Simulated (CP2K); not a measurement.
# A workflow on CH5FMoN2O (SMILES C[N]=[Mo]([NH2])(=[O])[F]), part 2 of 2

CP2K 2026.2. The steps go on from the part before.

## 3. Vibrational wavenumbers at GFN2-xTB (run 2)

molecule.pdb reads:

```
HETATM    1 C    MOL A   1       8.805   8.920  11.157  1.00  0.00           C
HETATM    2 N    MOL A   1       9.825   9.798  10.682  1.00  0.00           N
HETATM    3 Mo   MOL A   1      10.737  11.097   9.956  1.00  0.00          MO
HETATM    4 N    MOL A   1      11.926  10.279   8.688  1.00  0.00           N
HETATM    5 O    MOL A   1       9.906  12.259   9.144  1.00  0.00           O
HETATM    6 F    MOL A   1      11.769  11.848  11.254  1.00  0.00           F
HETATM    7 H    MOL A   1       9.232   7.962  11.475  1.00  0.00           H
HETATM    8 H    MOL A   1       8.064   8.727  10.372  1.00  0.00           H
HETATM    9 H    MOL A   1       8.292   9.364  12.017  1.00  0.00           H
HETATM   10 H    MOL A   1      12.284  10.807   7.884  1.00  0.00           H
HETATM   11 H    MOL A   1      12.208   9.305   8.557  1.00  0.00           H
END
```

job.inp reads:

```
&global
  project_name job
  run_type VIBRATIONAL_ANALYSIS
  print_level LOW
&end global

&force_eval
  method QS
  &dft
    &qs
      method XTB
      eps_default 1.0E-10
      &xtb
        gfn_type TBLITE
        &tblite
          method GFN2
        &end tblite
        check_atomic_charges F
      &end xtb
    &end qs
    &poisson
      periodic NONE
      poisson_solver ANALYTIC
    &end poisson
    ! self-consistent field
    &scf
      scf_guess ATOMIC
      eps_scf 1.0E-08
      max_scf 150
      added_mos 2
      &diagonalization
        algorithm STANDARD
      &end diagonalization
      &mixing
        method DIRECT_P_MIXING
        alpha 0.4
      &end mixing
      &smear ON
        method FERMI_DIRAC
        electronic_temperature [K] 300
      &end smear
    &end scf
    ! extra output
    &print
      &moments
        periodic F
        reference COM
        max_moment 1
      &end moments
      &mulliken OFF
      &end mulliken
      &hirshfeld OFF
      &end hirshfeld
    &end print
  &end dft
  ! atoms, cell and kinds
  &subsys
    ! vacuum box
    &cell
      abc 20.2 20.3 20.1
      periodic NONE
    &end cell
    &topology
      coord_file_name molecule.pdb
      coord_file_format PDB
      conn_file_format OFF
      &center_coordinates
      &end center_coordinates
    &end topology
  &end subsys
&end force_eval

&vibrational_analysis
  dx 0.01
  intensities T
  nproc_rep 1
  ! extra output
  &print
    &program_run_info ON
    &end program_run_info
  &end print
&end vibrational_analysis
```

Run with:

```console
OMP_NUM_THREADS=1 cp2k.psmp -i job.inp -o job.out
```

The program printed (excerpt; [...] marks lines left out):

```text
CP2K| version string:                                       CP2K version 2026.2
[...]
 GLOBAL| Method name                                                        CP2K
[...]
 GLOBAL| Run type                                           VIBRATIONAL_ANALYSIS
[...]
                             - Atoms:                                         11
[...]
                             - Spherical basis functions:                     34
[...]
  Dipole moment [Debye]
    X=    0.00514842 Y=    0.00045613 Z=    0.00526875     Total=     0.00738066
 VIB|
[...]
 VIB|Frequency (cm^-1) -3.9700494811E+01    1.1791601415E+02    1.1858509557E+02
 VIB|IR int (KM/Mole)   1.6721618170E-01    2.4288982296E+00    3.5070904297E+00
[...]
 VIB|Frequency (cm^-1)  1.4642404745E+03    2.8939349576E+03    2.9043877169E+03
 VIB|IR int (KM/Mole)   1.7361119131E+00    2.9663664233E+01    3.2911348489E+01
[...]
 VIB|Frequency (cm^-1)  2.9272286387E+03    3.2510474594E+03    3.3059695539E+03
 VIB|IR int (KM/Mole)   8.0746393603E+01    2.2430760580E+01    1.3167281188E+01
[...]
```

Run time: 5.7 s. Hardware: 1 thread of Arm Neoverse N1, shared host; peak memory 0.14 GiB.

## 4. Results

What follows sums up all 2 parts.

```
                                                  quantity                 value
                  run 1, GFN2-xTB: total energy at the end          -21.47091 Eh
run 1, GFN2-xTB: dipole moment (from atomic charges alone)                4.49 D
                             run 2, GFN2-xTB: total energy          -21.47089 Eh
               run 2, GFN2-xTB: lowest harmonic wavenumber  40i cm⁻¹ (imaginary)
              run 2, GFN2-xTB: highest harmonic wavenumber             3306 cm⁻¹
```

**Reading.** The dipole (run 1, GFN2-xTB) comes from point charges on the atoms alone, without atomic dipoles, so it is partial. The optimisation (run 1, GFN2-xTB) took 45 steps and changed the energy by -3.397 eV. 1 mode is imaginary (lowest 40i cm⁻¹); so small a value may be numerical noise or a very soft motion.
